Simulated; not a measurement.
## H6NSSbSi, SMILES [NH2][SbH][SiH2]S: a rigid scan of one bond length

Computed with an electronic-structure code through its Python package.

`h6nssbsi_scan.py`:
```python
"""Stretching a bond of H6NSSbSi, the rest held rigid."""

import dft as az
from ase import Atoms
import numpy as np

atoms = Atoms(["N", "Sb", "Si", "S", "H", "H", "H", "H", "H", "H"], positions=[
    (-1.1973, 1.4443, 0.0595),
    (0.768, 1.2729, 0.5588),
    (0.5365, -1.2336, 0.5704),
    (-0.3978, -1.874, -1.1803),
    (-1.7947, 1.3053, 0.8994),
    (-1.388, 2.5095, -0.2018),
    (1.2877, 1.2776, -1.1273),
    (1.9506, -1.8167, 0.6011),
    (-0.1746, -1.6371, 1.821),
    (0.4927, -1.2995, -1.9978),
])
h6nssbsi = az.Crystal.molecule_from_ase(atoms)

symbols = [site.symbol for site in h6nssbsi.cartesian_sites]
start = np.array([site.position_ang for site in h6nssbsi.cartesian_sites])
axis = (start[0] - start[1]) / np.linalg.norm(start[0] - start[1])
moving = [0, 4, 5]
lengths, energies = [1.73, 1.87, 2.03, 2.24, 2.54, 3.05, 3.66, 4.48], []
for length in lengths:
    xyz = start.copy()
    xyz[moving] += (length - np.linalg.norm(start[0] - start[1])) * axis
    point = az.Crystal.molecule()
    for symbol, place in zip(symbols, xyz):
        point = point.atom(symbol, place.tolist())
    calc = point.calculation()
    calc = calc.basis(gaussian="def2-SVP")
    calc = calc.functional("r2scan0")
    calc = calc.spin("collinear")
    rep = calc.run(threads=1).report
    energies.append(rep["free_energy_ev"])
    print(f"r = {length:6.3f} A  E = {energies[-1]:.5f} eV  <S^2> = {abs(rep['mean_field']['state']['spin_squared']):.3f}")

print("energy above the lowest point (eV):", [round(e - min(energies), 3) for e in energies])
```

```console
$ python h6nssbsi_scan.py
r =  1.730 A  E = -26828.41325 eV  <S^2> = 0.000
r =  1.870 A  E = -26829.75095 eV  <S^2> = 0.000
r =  2.030 A  E = -26830.27035 eV  <S^2> = 0.000
r =  2.240 A  E = -26830.14251 eV  <S^2> = 0.000
r =  2.540 A  E = -26829.37779 eV  <S^2> = 0.000
r =  3.050 A  E = -26828.53013 eV  <S^2> = 0.772
r =  3.660 A  E = -26828.25563 eV  <S^2> = 0.966
r =  4.480 A  E = -26828.15378 eV  <S^2> = 1.006
energy above the lowest point (eV): [1.857, 0.519, 0.0, 0.128, 0.893, 1.74, 2.015, 2.117]
```

Caveats:
- Total energies depend on the basis set; only differences at equal settings carry meaning.
- The rest of the molecule is held rigid at a force-field or estimated start geometry, and the basis set is modest; single-reference methods fail as a bond breaks.
- def2 sets replace the cores of elements past krypton by effective core potentials.
- The expectation value of S² is noticeably off S(S+1) in at least one run, so that state is spin-contaminated.
- Hardware and time: 3.5 min on 1 thread of Intel(R) Xeon(R) Processor @ 2.30GHz (shared host), peak memory 0.57 GiB.
